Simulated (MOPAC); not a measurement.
**C2H3IO (SMILES O/C=C\I): PM6-D3H4**

Aim: the adiabatic ionisation energy of C2H3IO at PM6-D3H4, from 2 runs. 

The results are computed with MOPAC 23.2.5.

2 further runs of the same task are left out: 2 set aside as unsound or not needed.

## (1) The structure to begin with

The species is C2H3IO (7 atoms), meant as a singlet with charge 0. As SMILES, `O/C=C\I`. All atoms were displaced at random from a relaxed shape. The run starts from this shape.

Bond lengths: O1–C2 1.330 Å, C2–C3 1.325 Å, C3–I4 2.085 Å, O1–H5 0.946 Å, C2–H6 1.088 Å, C3–H7 1.074 Å. Angles: O1–C2–C3 127.2°, C2–C3–I4 121.1°, O1–C2–H6 113.3°, C3–C2–H6 119.5°, C2–O1–H5 108.6°, C2–C3–H7 123.7°, I4–C3–H7 115.2°.

## (2) A structure relaxation at PM6-D3H4

calc.mop reads:

```
CYCLES=300 DISP MULLIK GRADIENTS SINGLET GNORM=0.01 PM6-D3H4 AUX(PRECISION=9) THREADS=1
C2H3IO

O     -0.761710     1.301066     0.154540
C      0.322857     0.544763     0.296452
C      0.469478    -0.721013    -0.067460
I     -1.103257    -1.783097    -0.932112
H     -1.440639     0.781706    -0.251566
H      1.166228     1.078814     0.729898
H      1.381129    -1.275638     0.056860
```

Command:

```sh
$ mopac calc.mop
```

calc.out:

```text
MOPAC v23.2.5
PM6-D3H4 CALCULATION RESULTS
[...]
 *  GNORM      - EXIT WHEN GRADIENT NORM DROPS BELOW 0.010
[...]
           Empirical Formula: C2 H3 O I  =     7 atoms
      MOLECULAR POINT GROUP   :   Cs
[...]
 CYCLE:     1 TIME:   0.008 TIME LEFT:  2.00D  GRAD.:    77.062 HEAT: -15.36235
[...]
 CYCLE:    32 TIME:   0.000 TIME LEFT:  2.00D  GRAD.:     0.027 HEAT: -18.74599
[...]
     SCF FIELD WAS ACHIEVED
[...]
                              SUM =        -18.74599 KCAL/MOL = FINAL HEAT OF FORMATION
          TOTAL ENERGY            =       -825.49320 EV
          ELECTRONIC ENERGY       =      -2147.56319 EV
          CORE-CORE REPULSION     =       1322.06999 EV
          COSMO AREA              =        113.22 SQUARE ANGSTROMS
          COSMO VOLUME            =        101.00 CUBIC ANGSTROMS
          GRADIENT NORM           =          0.02725          =       0.01030 PER ATOM
          IONIZATION POTENTIAL    =          9.461132 EV
          HOMO LUMO ENERGIES (EV) =         -9.461 -0.871
          NO. OF FILLED LEVELS    =         12
          MOLECULAR WEIGHT        =        169.9496         POINT GROUP:  Cs
[...]
                             CARTESIAN COORDINATES
   1    O       -0.747193796     1.336480947     0.171667026
   2    C        0.353329372     0.550721436     0.297036077
   3    C        0.455185240    -0.727861924    -0.071601369
   4    I       -1.101482300    -1.804372046    -0.939077066
   5    H       -1.524837959     0.848750608    -0.245403891
   6    H        1.143678052     1.154426358     0.755384001
   7    H        1.354275034    -1.317595501     0.047408826
           Empirical Formula: C2 H3 O I  =     7 atoms
      MOLECULAR POINT GROUP   :   Cs
[...]
              NET ATOMIC CHARGES AND DIPOLE CONTRIBUTIONS
  ATOM NO.   TYPE          CHARGE      No. of ELECS.   s-Pop       p-Pop       d-Pop
    1          O          -0.452319        6.4523     1.81136     4.64096
    2          C           0.219300        3.7807     1.10552     2.67518
    3          C          -0.458489        4.4585     1.10476     3.35373
    4          I          -0.030772        7.0308     1.97676     5.04909     0.00492
    5          H           0.340202        0.6598     0.65980
    6          H           0.170256        0.8297     0.82974
    7          H           0.211821        0.7882     0.78818
 DIPOLE           X         Y         Z       TOTAL
 POINT-CHG.     0.977     0.537     0.501     1.222
 HYBRID        -0.807    -0.367    -0.389     0.968
 SUM            0.170     0.170     0.112     0.265
[...]
 * JOB ENDED NORMALLY *
[...]
```

Wall time 0.1 s (1 thread of Arm Neoverse V2, shared host).

The path in brief:

| step | energy from the first frame kept (eV) | largest force (eV/Å) |
| --- | --- | --- |
| 0 | 0.0000 | 1.9217 |
| 2 | -0.1043 | 1.0602 |
| 4 | -0.1360 | 0.2360 |
| 6 | -0.1441 | 0.1695 |
| 8 | -0.1457 | 0.0711 |
| 10 | -0.1461 | 0.0342 |
| 12 | -0.1465 | 0.0272 |
| 14 | -0.1467 | 0.0135 |
| 16 | -0.1467 | 0.0095 |
| 18 | -0.1467 | 0.0035 |
| 20 | -0.1467 | 0.0012 |
| 22 | -0.1467 | 0.0009 |
| 24 | -0.1467 | 0.0009 |
| 26 | -0.1467 | 0.0008 |
| 28 | -0.1467 | 0.0008 |
| 30 | -0.1467 | 0.0008 |
| 31 | -0.1467 | 0.0008 |

After the run. Bond lengths: O1–C2 1.358 Å, C2–C3 1.335 Å, C3–I4 2.082 Å, O1–H5 1.008 Å, C2–H6 1.095 Å, C3–H7 1.082 Å. Angles: O1–C2–C3 126.2°, C2–C3–I4 123.6°, O1–C2–H6 107.7°, C3–C2–H6 126.1°, C2–O1–H5 112.5°, C2–C3–H7 123.7°, I4–C3–H7 112.7°.

## (3) The doublet cation: a structure relaxation at PM6-D3H4

input.mop reads:

```
PM6-D3H4 DISP CHARGE=1 CYCLES=300 GNORM=0.05 AUX(PRECISION=9) THREADS=1
C2H3IO optimise

O     -0.747194 +1     1.336481 +1     0.171667 +1
C      0.353329 +1     0.550721 +1     0.297036 +1
C      0.455185 +1    -0.727862 +1    -0.071601 +1
I     -1.101482 +1    -1.804372 +1    -0.939077 +1
H     -1.524838 +1     0.848751 +1    -0.245404 +1
H      1.143678 +1     1.154426 +1     0.755384 +1
H      1.354275 +1    -1.317596 +1     0.047409 +1
```

Command:

```sh
$ mopac input.mop
```

input.out:

```text
MOPAC v23.2.5
PM6-D3H4 CALCULATION RESULTS
[...]
 *  GNORM      - EXIT WHEN GRADIENT NORM DROPS BELOW 0.050
[...]
           Empirical Formula: C2 H3 O I  =     7 atoms
      MOLECULAR POINT GROUP   :   Cs
[...]
 CYCLE:     1 TIME:   0.016 TIME LEFT:  2.00D  GRAD.:   143.490 HEAT:  194.7660
[...]
 CYCLE:    23 TIME:   0.000 TIME LEFT:  2.00D  GRAD.:     0.040 HEAT:  189.2604
[...]
     SCF FIELD WAS ACHIEVED
[...]
                              SUM =        189.26043 KCAL/MOL = FINAL HEAT OF FORMATION
          TOTAL ENERGY            =       -816.47315 EV
          ELECTRONIC ENERGY       =      -2137.45041 EV
          CORE-CORE REPULSION     =       1320.97726 EV
          COSMO AREA              =        112.86 SQUARE ANGSTROMS
          COSMO VOLUME            =        100.60 CUBIC ANGSTROMS
          GRADIENT NORM           =          0.04024          =       0.01521 PER ATOM
          IONIZATION POTENTIAL    =         15.447068 EV
          ALPHA SOMO LUMO (EV)    =        -15.447 -6.736
          BETA  SOMO LUMO (EV)    =        -15.517 -8.446
          NO. OF ALPHA ELECTRONS  =         12
          NO. OF BETA  ELECTRONS  =         11
          MOLECULAR WEIGHT        =        169.9496         POINT GROUP:  Cs
[...]
                             CARTESIAN COORDINATES
   1    O       -0.715654121     1.354576821     0.187537345
   2    C        0.321640776     0.580312813     0.296814222
   3    C        0.402027112    -0.763265722    -0.102079113
   4    I       -1.085520468    -1.813680179    -0.936114700
   5    H       -1.559698719     0.913416868    -0.241040433
   6    H        1.170690718     1.135649695     0.763752726
   7    H        1.350253192    -1.311073438     0.044184434
           Empirical Formula: C2 H3 O I  =     7 atoms
      MOLECULAR POINT GROUP   :   Cs
[...]
              NET ATOMIC CHARGES AND DIPOLE CONTRIBUTIONS
  ATOM NO.   TYPE          CHARGE      No. of ELECS.   s-Pop       p-Pop       d-Pop
    1          O          -0.196793        6.1968     1.81110     4.38569
    2          C           0.320514        3.6795     1.15656     2.52293
    3          C          -0.342744        4.3427     1.15024     3.19250
    4          I           0.360566        6.6394     1.96925     4.66355     0.00663
    5          H           0.366622        0.6334     0.63338
    6          H           0.234174        0.7658     0.76583
    7          H           0.257660        0.7423     0.74234
 DIPOLE           X         Y         Z       TOTAL
 POINT-CHG.     2.815     4.925     2.506     6.202
 HYBRID        -0.886    -0.445    -0.442     1.086
 SUM            1.929     4.480     2.064     5.296
[...]
                    (S**2)  =    0.760395
[...]
 * JOB ENDED NORMALLY *
[...]
```

Run time: 0.12 s. Hardware: 1 thread of Arm Neoverse V2, shared host.

Step by step:

| step | energy from the first frame kept (eV) | largest force (eV/Å) |
| --- | --- | --- |
| 0 | 0.0000 | 4.2168 |
| 1 | -0.1518 | 2.6550 |
| 2 | -0.2021 | 1.2242 |
| 3 | -0.2141 | 1.2509 |
| 4 | -0.2250 | 0.5416 |
| 5 | -0.2333 | 0.2690 |
| 6 | -0.2347 | 0.1662 |
| 7 | -0.2356 | 0.0632 |
| 8 | -0.2362 | 0.0676 |
| 9 | -0.2370 | 0.1314 |
| 10 | -0.2374 | 0.0661 |
| 11 | -0.2377 | 0.0415 |
| 12 | -0.2380 | 0.0783 |
| 13 | -0.2383 | 0.0535 |
| 14 | -0.2383 | 0.1178 |
| 15 | -0.2387 | 0.0459 |
| 16 | -0.2387 | 0.0233 |
| 17 | -0.2387 | 0.0116 |
| 18 | -0.2387 | 0.0112 |
| 19 | -0.2387 | 0.0038 |
| 20 | -0.2387 | 0.0030 |
| 21 | -0.2387 | 0.0015 |
| 22 | -0.2387 | 0.0009 |

After the run. Bond lengths: O1–C2 1.299 Å, C2–C3 1.404 Å, C3–I4 2.003 Å, O1–H5 1.044 Å, C2–H6 1.117 Å, C3–H7 1.105 Å. Angles: O1–C2–C3 126.3°, C2–C3–I4 125.3°, O1–C2–H6 110.2°, C3–C2–H6 123.4°, C2–O1–H5 115.3°, C2–C3–H7 119.1°, I4–C3–H7 115.6°.

## (4) What came out

At PM6-D3H4:

```
                                                               quantity           value
                               run 1, PM6-D3H4: total energy at the end    -30.33632 Eh
                                         run 1, PM6-D3H4: dipole moment          0.27 D
                                           run 1, PM6-D3H4: HOMO energy        -9.46 eV
                                           run 1, PM6-D3H4: LUMO energy        -0.87 eV
                                         run 1, PM6-D3H4: HOMO–LUMO gap         8.59 eV
                                     run 1, PM6-D3H4: dispersion energy    -0.99 kJ/mol
                                     run 1, PM6-D3H4: heat of formation  -18.7 kcal/mol
                                doublet cation: total energy at the end    -30.00483 Eh
                             doublet cation: HOMO energy (over α and β)       -15.45 eV
                             doublet cation: LUMO energy (over α and β)        -8.45 eV
                                      doublet cation: dispersion energy    -1.00 kJ/mol
                                      doublet cation: heat of formation  189.3 kcal/mol
                                                   doublet cation: ⟨S²⟩           0.760
adiabatic ionisation energy (to the doublet cation, no zero-point term)        9.020 eV
```

The adiabatic ionisation energy (to the doublet cation, no zero-point term) is 9.02 eV (208 kcal/mol). The optimisation (run 1, PM6-D3H4) took 31 steps and changed the energy by -0.147 eV. The optimisation (doublet cation) took 22 steps and changed the energy by -0.239 eV.
